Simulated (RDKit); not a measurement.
# C2H5ClOSi (SMILES CC(=O)[SiH2]Cl) at MMFF94

Aim: a geometry optimisation of C2H5ClOSi. The job is set up through a Python script.

The results are computed with RDKit 2026.09.1.

1 further run of the same task is left out (set aside as unsound or not needed).

## 1. The molecule

The species is C2H5ClOSi (10 atoms), meant as a singlet with charge 0. As SMILES, `CC(=O)[SiH2]Cl`. The coordinates come from a GFN2-xTB relaxation. This is one conformer, not always the lowest. The run starts from this shape.

Bond lengths: C1–C2 1.509 Å, C2–O3 1.209 Å, C2–Si4 1.933 Å, Si4–Cl5 2.015 Å, C1–H6 1.089 Å, C1–H7 1.089 Å, C1–H8 1.086 Å, Si4–H9 1.454 Å, Si4–H10 1.461 Å. Some angles: C1–C2–O3 121.5°, C1–C2–Si4 118.0°, O3–C2–Si4 120.5°, C2–Si4–Cl5 107.0°, C2–C1–H6 109.2°, C2–C1–H7 109.0°, C2–C1–H8 111.9°, C2–Si4–H9 109.3°, C2–Si4–H10 108.2°, Cl5–Si4–H9 110.1°.

## 2. A structure relaxation at MMFF94

mol.xyz reads:

```xyz
10

C     -0.734140    -0.369940     1.199930
C      0.342760     0.442410     0.524490
O      0.982010     1.272450     1.128660
Si     0.682380     0.118340    -1.350770
Cl    -1.033830     0.497660    -2.336040
H     -1.478360     0.303590     1.622020
H     -0.292970    -0.923420     2.027710
H     -1.213570    -1.059250     0.511190
H      1.731820     1.013560    -1.811320
H      1.013910    -1.295400    -1.515870
```

run.py reads:

```python
import json
import numpy as np
from rdkit import Chem
from rdkit.Chem import AllChem
from rdkit.Chem import rdDetermineBonds

molecule = Chem.MolFromXYZFile("mol.xyz")
rdDetermineBonds.DetermineBonds(molecule, charge=0)
print("perceived SMILES:", Chem.MolToSmiles(Chem.RemoveHs(molecule)))
symbols = [a.GetSymbol() for a in molecule.GetAtoms()]
start = molecule.GetConformer().GetPositions().copy()

props = AllChem.MMFFGetMoleculeProperties(molecule, mmffVariant="MMFF94")
ff = AllChem.MMFFGetMoleculeForceField(molecule, props)
e0 = ff.CalcEnergy()
print(f"start   E = {e0:.5f} kcal/mol")
path, flag, n = [], 1, 0
while flag and n < 2000:
    flag = ff.Minimize(maxIts=20, forceTol=0.0001)
    n += 20
    path.append((n, ff.CalcEnergy(), molecule.GetConformer().GetPositions().tolist()))
    print(f"{n:5d}   E = {path[-1][1]:.5f} kcal/mol")
print("converged" if flag == 0 else "iteration limit reached")
final = molecule.GetConformer().GetPositions()
for a, p in zip(symbols, final):
    print(f"{a:<2} {p[0]:11.5f} {p[1]:11.5f} {p[2]:11.5f}")
print(f"energy gained {e0 - path[-1][1]:.4f} kcal/mol")
json.dump(dict(symbols=symbols, start=start.tolist(), start_energy=e0, energy=path[-1][1], final=final.tolist(), path=path, success=flag == 0), open("results.json", "w"))
```

The run is started by

```
python run.py
```

What it wrote:

```text
perceived SMILES: CC(=O)[SiH2]Cl
start   E = 31.19797 kcal/mol
   20   E = 28.78941 kcal/mol
   40   E = 28.68268 kcal/mol
   60   E = 28.45632 kcal/mol
   80   E = 28.33513 kcal/mol
  100   E = 28.32036 kcal/mol
  120   E = 28.31861 kcal/mol
  140   E = 28.31814 kcal/mol
  160   E = 28.31801 kcal/mol
  180   E = 28.31794 kcal/mol
  200   E = 28.31788 kcal/mol
  220   E = 28.31786 kcal/mol
  240   E = 28.31785 kcal/mol
  260   E = 28.31784 kcal/mol
  280   E = 28.31784 kcal/mol
  300   E = 28.31784 kcal/mol
converged
C     -0.75308    -0.36702     1.20181
C      0.46091     0.25384     0.57638
O      1.34836     0.80498     1.21854
Si     0.63546     0.20587    -1.29693
Cl    -1.16749     0.62012    -2.19507
H     -1.63243     0.25361     1.01077
H     -0.60376    -0.43905     2.28345
H     -0.91230    -1.37705     0.81428
H      1.60587     1.19669    -1.83897
H      1.01847    -1.15200    -1.77425
energy gained 2.8801 kcal/mol
```

It took 0.16 s on 1 thread of Intel Xeon Platinum 8488C (Sapphire Rapids), shared host.

Step by step:

```
step  energy from the first frame kept (eV)
  20                                 0.0000
  40                                -0.0046
  60                                -0.0144
  80                                -0.0197
 100                                -0.0203
 120                                -0.0204
 140                                -0.0204
 160                                -0.0204
 180                                -0.0204
 200                                -0.0204
 220                                -0.0204
 240                                -0.0204
 260                                -0.0204
 280                                -0.0204
 300                                -0.0204
```

After the run. Bond lengths: C1–C2 1.500 Å, C2–O3 1.226 Å, C2–Si4 1.882 Å, Si4–Cl5 2.056 Å, C1–H6 1.093 Å, C1–H7 1.094 Å, C1–H8 1.093 Å, Si4–H9 1.489 Å, Si4–H10 1.489 Å. Some angles: C1–C2–O3 123.6°, C1–C2–Si4 118.7°, O3–C2–Si4 117.7°, C2–Si4–Cl5 110.4°, C2–C1–H6 110.1°, C2–C1–H7 109.2°, C2–C1–H8 110.6°, C2–Si4–H9 113.9°, C2–Si4–H10 111.5°, Cl5–Si4–H9 106.2°.

## 3. Outcome

At MMFF94:

| quantity | value |
| --- | --- |
| steric energy (arbitrary zero) | 0.04513 Eh |

What this shows: At the final geometry: Bond lengths: C1–C2 1.500 Å, C2–O3 1.226 Å, C2–Si4 1.882 Å, Si4–Cl5 2.056 Å, C1–H6 1.093 Å, C1–H7 1.094 Å, C1–H8 1.093 Å, Si4–H9 1.489 Å, Si4–H10 1.489 Å. Some angles: C1–C2–O3 123.6°, C1–C2–Si4 118.7°, O3–C2–Si4 117.7°, C2–Si4–Cl5 110.4°, C2–C1–H6 110.1°, C2–C1–H7 109.2°, C2–C1–H8 110.6°, C2–Si4–H9 113.9°, C2–Si4–H10 111.5°, Cl5–Si4–H9 106.2°. The optimisation took 300 steps and changed the energy by -0.125 eV.
